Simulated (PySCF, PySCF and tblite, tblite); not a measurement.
# C₅H₆O₂: a path driven as rotation about a bond, and NMR exchange

How fast is rotation about a bond in C₅H₆O₂ (`C=C/C(O)=C\C=O`), and when do the exchanging lines merge?

Computed with tblite 0.8.0 (tight binding) and PySCF 2.14.0 (DFT, with response routines of our own); each step states its level. Atoms count from 0 throughout.

### 1 The molecule as given

13 atoms, charge 0, multiplicity 1; geometry from: force field or distance geometry start.

Bonds of the start (Å): C0–C1 1.33, C0–H7 1.09, C0–H8 1.09, C1–C2 1.45, C1–H9 1.10, C2–C4 1.33, C2–O3 1.40, C4–C5 1.48, C4–H11 1.08, C5–H12 1.10, C5–O6 1.22, O3–H10 0.98.

### 2 GFN2-xTB relaxation, start minimum

Job settings and geometry (Å):

```
{"job": {"xc": "GFN2-xTB", "basis": "xTB", "kind": "relax"}, "charge": 0, "multiplicity": 1}
C     -1.933400    -1.001400    -0.398200
C     -0.769700    -0.631600     0.122500
C     -0.061300     0.610000    -0.105600
O     -0.863700     1.694800    -0.494400
C      1.238200     0.840200     0.055300
C      2.282100    -0.124400     0.451800
O      2.089800    -1.281700     0.779000
H     -2.487000    -0.379100    -1.095800
H     -2.358800    -1.975200    -0.160400
H     -0.272600    -1.357700     0.785600
H     -1.786600     1.473200    -0.257900
H      1.617000     1.834800    -0.153200
H      3.301600     0.298400     0.453600
```

Started as:

```bash
> OMP_NUM_THREADS=1 python ens_run.py task.json out
```

The driver reads the study from task.json and runs its stages one after another.

The log of the run:

```text
step      E/eV     max force
  0    -593.63167    2.456
  1    -593.71045    1.259
  2    -593.73388    0.426
  3    -593.74228    0.415
  4    -593.75228    0.332
  5    -593.76353    0.234
  6    -593.76773    0.206
  7    -593.77505    0.214
  8    -593.77885    0.190
  9    -593.78229    0.170
 10    -593.78586    0.169
 11    -593.78883    0.155
 12    -593.79061    0.094
 13    -593.79159    0.107
 14    -593.79244    0.095
 15    -593.79343    0.085
 16    -593.79437    0.072
 17    -593.79512    0.076
 18    -593.79574    0.069
 19    -593.79630    0.066
 20    -593.79677    0.063
 21    -593.79713    0.056
 22    -593.79743    0.052
 23    -593.79771    0.039
 24    -593.79797    0.044
 25    -593.79819    0.055
 26    -593.79844    0.058
 27    -593.79883    0.057
 28    -593.79940    0.075
 29    -593.80005    0.068
 30    -593.80052    0.055
 31    -593.80075    0.052
 32    -593.80089    0.043
 33    -593.80106    0.039
 34    -593.80122    0.031
 35    -593.80139    0.036
 36    -593.80156    0.036
 37    -593.80172    0.031
 38    -593.80186    0.030
 39    -593.80199    0.029
 40    -593.80216    0.048
 41    -593.80241    0.059
 42    -593.80273    0.049
 43    -593.80298    0.034
 44    -593.80314    0.029
 45    -593.80325    0.034
 46    -593.80337    0.038
 47    -593.80350    0.029
 48    -593.80362    0.030
 49    -593.80373    0.028
 50    -593.80385    0.034
 51    -593.80401    0.036
 52    -593.80415    0.031
 53    -593.80423    0.020
 54    -593.80427    0.015
 55    -593.80431    0.019
 56    -593.80436    0.018
 57    -593.80442    0.022
 58    -593.80448    0.027
 59    -593.80454    0.028
 60    -593.80462    0.026
 61    -593.80473    0.035
 62    -593.80489    0.048
 63    -593.80510    0.051
 64    -593.80531    0.041
 65    -593.80547    0.033
 66    -593.80561    0.029
 67    -593.80570    0.035
 68    -593.80579    0.028
 69    -593.80588    0.025
 70    -593.80596    0.021
 71    -593.80601    0.016
 72    -593.80603    0.012
 73    -593.80605    0.016
 74    -593.80609    0.021
 75    -593.80614    0.018
 76    -593.80619    0.017
 77    -593.80623    0.018
 78    -593.80627    0.017
 79    -593.80632    0.020
 80    -593.80635    0.013
 81    -593.80637    0.013
 82    -593.80640    0.012
 83    -593.80642    0.013
 84    -593.80644    0.009
 85    -593.80645    0.010
 86    -593.80647    0.013
 87    -593.80649    0.012
 88    -593.80651    0.012
 89    -593.80653    0.012
 90    -593.80655    0.011
 91    -593.80656    0.010
 92    -593.80657    0.008
 93    -593.80658    0.006
 94    -593.80658    0.004
 95    -593.80659    0.004
 96    -593.80659    0.007
 97    -593.80659    0.004
 98    -593.80659    0.003
 99    -593.80659    0.002
```

Gain 0.175 eV; displacement 0.23 Å root mean square.

### 3 Relaxed scan, rotation

Job settings and geometry (Å):

```
{"job": {"xc": "GFN2-xTB", "basis": "xTB", "coordinate": [["t", [0, 1, 2, 3], 0.25], ["t", [0, 1, 2, 4], 0.25], ["t", [9, 1, 2, 3], 0.25], ["t", [9, 1, 2, 4], 0.25]], "kind": "drive"}, "charge": 0, "multiplicity": 1}
C     -1.965657    -0.969108    -0.265418
C     -0.700707    -0.677654     0.027714
C     -0.075793     0.625813    -0.138042
O     -0.821876     1.677539    -0.526702
C      1.247960     0.848121     0.086069
C      2.225675    -0.122772     0.511813
O      2.059461    -1.305087     0.725630
H     -2.676595    -0.263402    -0.673275
H     -2.350235    -1.962098    -0.114307
H     -0.039528    -1.439353     0.412410
H     -1.743115     1.410223    -0.642937
H      1.604924     1.855996    -0.065819
H      3.231098     0.322267     0.645136
```

The log of the run:

```text
point  coordinate     E/eV
  0    -70.500     -593.80167
  1    -55.600     -593.77891
  2    -40.800     -593.73572
  3    -25.800     -593.68623
  4    -10.700     -593.64153
  5      4.500     -593.61242
  6     19.700     -593.60705
  7     34.700     -593.62242
  8     49.700     -593.64127
  9     64.600     -593.64092
 10     79.700     -593.64325
 11     94.600     -593.64539
```

The highest point is number 6, 4.5 kcal/mol above the first.

### 4 Nudged elastic band, leg 1

Changed since step 3:

```diff
@@ -1,2 +1,2 @@
-{"job": {"xc": "GFN2-xTB", "basis": "xTB", "coordinate": [["t", [0, 1, 2, 3], 0.25], ["t", [0, 1, 2, 4], 0.25], ["t", [9, 1, 2, 3], 0.25], ["t", [9, 1, 2, 4], 0.25]], "kind": "drive"}, "charge": 0, "multiplicity": 1}
+{"job": {"xc": "GFN2-xTB", "basis": "xTB", "kind": "neb"}, "charge": 0, "multiplicity": 1}
 C     -1.965657    -0.969108    -0.265418
```

The log of the run:

```text
image   E - E0 / eV
  0       0.0000
  1       0.0294
  2       0.1227
  3       0.1973
  4       0.1791
  5       0.1661
  6       0.1605
```

The highest point is number 3, 4.6 kcal/mol above the first.

### 5 Saddle search, leg 1

Job settings and geometry (Å):

```
{"job": {"xc": "GFN2-xTB", "basis": "xTB", "kind": "saddle"}, "charge": 0, "multiplicity": 1}
C     -1.348938    -1.246607    -0.522747
C     -0.943557    -0.413080     0.418964
C     -0.191623     0.825716     0.136004
O     -0.907659     1.967450     0.053018
C      1.145222     0.864810    -0.038439
C      1.990187    -0.298730     0.101905
O      1.642451    -1.406057     0.445669
H     -1.096225    -1.095749    -1.558797
H     -1.920773    -2.127060    -0.289166
H     -1.188397    -0.579078     1.460431
H     -1.848363     1.791280     0.185992
H      1.611883     1.808578    -0.273024
H      3.055792    -0.091471    -0.119811
```

The log of the run:

```text
step      E/eV     max force
  0    -593.60926   0.0524
  1    -593.60699   0.0835
  2    -593.60638   0.1385
  3    -593.60708   0.0102
  4    -593.60724   0.0106
  5    -593.60635   0.1152
  6    -593.60698   0.0132
  7    -593.60698   0.0054
  8    -593.60698   0.0000
lowest wavenumbers (cm-1): -99.5 92.5 157.9 222.9 264.7 309.9
```

Point group C1; 1 imaginary mode, 100i cm⁻¹, carried by C0, H9, H7, C1. It was not shown to link both ends.

### 6 Saddle search, leg 1

Job settings and geometry (Å):

```
{"job": {"xc": "GFN2-xTB", "basis": "xTB", "kind": "saddle"}, "charge": 0, "multiplicity": 1}
C     -1.279598    -1.281266    -0.517958
C     -1.000561    -0.387469     0.413257
C     -0.208076     0.829296     0.160296
O     -0.893567     1.994069     0.147517
C      1.123306     0.848083    -0.058326
C      1.979957    -0.313086     0.040274
O      1.659630    -1.432395     0.369197
H     -0.890090    -1.191896    -1.517335
H     -1.887511    -2.144966    -0.314541
H     -1.401893    -0.472373     1.416230
H     -1.828475     1.838776     0.334640
H      1.589204     1.798534    -0.271285
H      3.037675    -0.085307    -0.201967
```

The log of the run:

```text
step      E/eV     max force
  0    -593.60705   0.0295
  1    -593.60671   0.0855
  2    -593.60738   0.0261
  3    -593.60695   0.0393
  4    -593.60698   0.0127
  5    -593.60698   0.0014
lowest wavenumbers (cm-1): -99.6 92.6 157.9 222.9 264.8 310.0
```

Point group C1; 1 imaginary mode, 100i cm⁻¹, carried by C0, H9, H7, C1. It was not shown to link both ends.

### 7 Shieldings, start: PBE0/pcSseg-1

Job settings and geometry (Å):

```
{"job": {"kind": "nmr", "xc": "PBE0", "basis": "pcSseg-1", "pop": false}, "charge": 0, "multiplicity": 1}
C     -1.965657    -0.969108    -0.265418
C     -0.700707    -0.677654     0.027714
C     -0.075793     0.625813    -0.138042
O     -0.821876     1.677539    -0.526702
C      1.247960     0.848121     0.086069
C      2.225675    -0.122772     0.511813
O      2.059461    -1.305087     0.725630
H     -2.676595    -0.263402    -0.673275
H     -2.350235    -1.962098    -0.114307
H     -0.039528    -1.439353     0.412410
H     -1.743115     1.410223    -0.642937
H      1.604924     1.855996    -0.065819
H      3.231098     0.322267     0.645136
```

The log of the run:

```text
coarse grid: 11328 points
cycle   1  E = -343.8823252571  dE =  1.196e+00  |g| = 9.178e-01  |ddm| = 3.372e+00
cycle   2  E = -343.3974041229  dE =  4.849e-01  |g| = 1.781e+00  |ddm| = 2.935e+00
cycle   3  E = -344.0348640623  dE = -6.375e-01  |g| = 2.723e-01  |ddm| = 2.368e+00
cycle   4  E = -344.0486888553  dE = -1.382e-02  |g| = 9.675e-02  |ddm| = 2.991e-01
cycle   5  E = -344.0501415031  dE = -1.453e-03  |g| = 2.932e-02  |ddm| = 8.532e-02
cycle   6  E = -344.0503256485  dE = -1.841e-04  |g| = 7.187e-03  |ddm| = 2.761e-02
cycle   7  E = -344.0503349927  dE = -9.344e-06  |g| = 3.134e-03  |ddm| = 7.631e-03
final grid: 110688 points
cycle   8  E = -344.1120345873  dE = -2.099e-06  |g| = 1.558e-02  |ddm| = 3.334e-02
cycle   9  E = -344.1118996665  dE =  1.349e-04  |g| = 3.060e-02  |ddm| = 3.484e-02
cycle  10  E = -344.1120812012  dE = -1.815e-04  |g| = 2.214e-03  |ddm| = 2.491e-02
cycle  11  E = -344.1120821850  dE = -9.837e-07  |g| = 4.599e-04  |ddm| = 2.108e-03
cycle  12  E = -344.1120822203  dE = -3.534e-08  |g| = 1.433e-04  |ddm| = 4.513e-04
cycle  13  E = -344.1120822244  dE = -4.057e-09  |g| = 5.992e-05  |ddm| = 1.746e-04
cycle  14  E = -344.1120822253  dE = -9.637e-10  |g| = 9.748e-06  |ddm| = 6.463e-05
converged SCF energy = -344.1120822253

GIAO shielding tensors (ppm)
atom      isotropic    diamagn.    paramagn.     s11        s22        s33       span
  0 C       63.685     255.809    -192.124    -51.439     62.435    180.060    231.499
  1 C       45.826     258.170    -212.344    -72.299     46.069    163.709    236.008
  2 C       18.076     252.824    -234.749    -73.857     12.894    115.191    189.047
  3 O      205.658     390.208    -184.549    109.943    216.106    290.926    180.983
  4 C       78.494     258.976    -180.482     -3.187     96.702    141.967    145.154
  5 C       -6.230     243.044    -249.274    -98.421    -20.306    100.038    198.458
  6 O     -308.393     405.360    -713.754   -935.019   -371.365    381.204   1316.222
  7 H       26.101      32.259      -6.159     22.954     25.165     30.183      7.229
  8 H       25.773      29.645      -3.872     24.033     24.509     28.778      4.745
  9 H       22.918      32.611      -9.692     17.855     22.376     28.524     10.669
 10 H       26.097      33.770      -7.672     17.631     26.462     34.200     16.569
 11 H       25.900      32.056      -6.157     22.948     24.698     30.053      7.106
 12 H       21.780      25.678      -3.898     19.281     21.663     24.395      5.113
```

Run time: 13 s. Hardware: 1 thread of AMD EPYC 7B13, shared host; peak memory 0.71 GiB.

Key values: HOMO -7.08 eV, LUMO -2.22 eV; dipole 3.40 D.

[end of part 1 of 2]
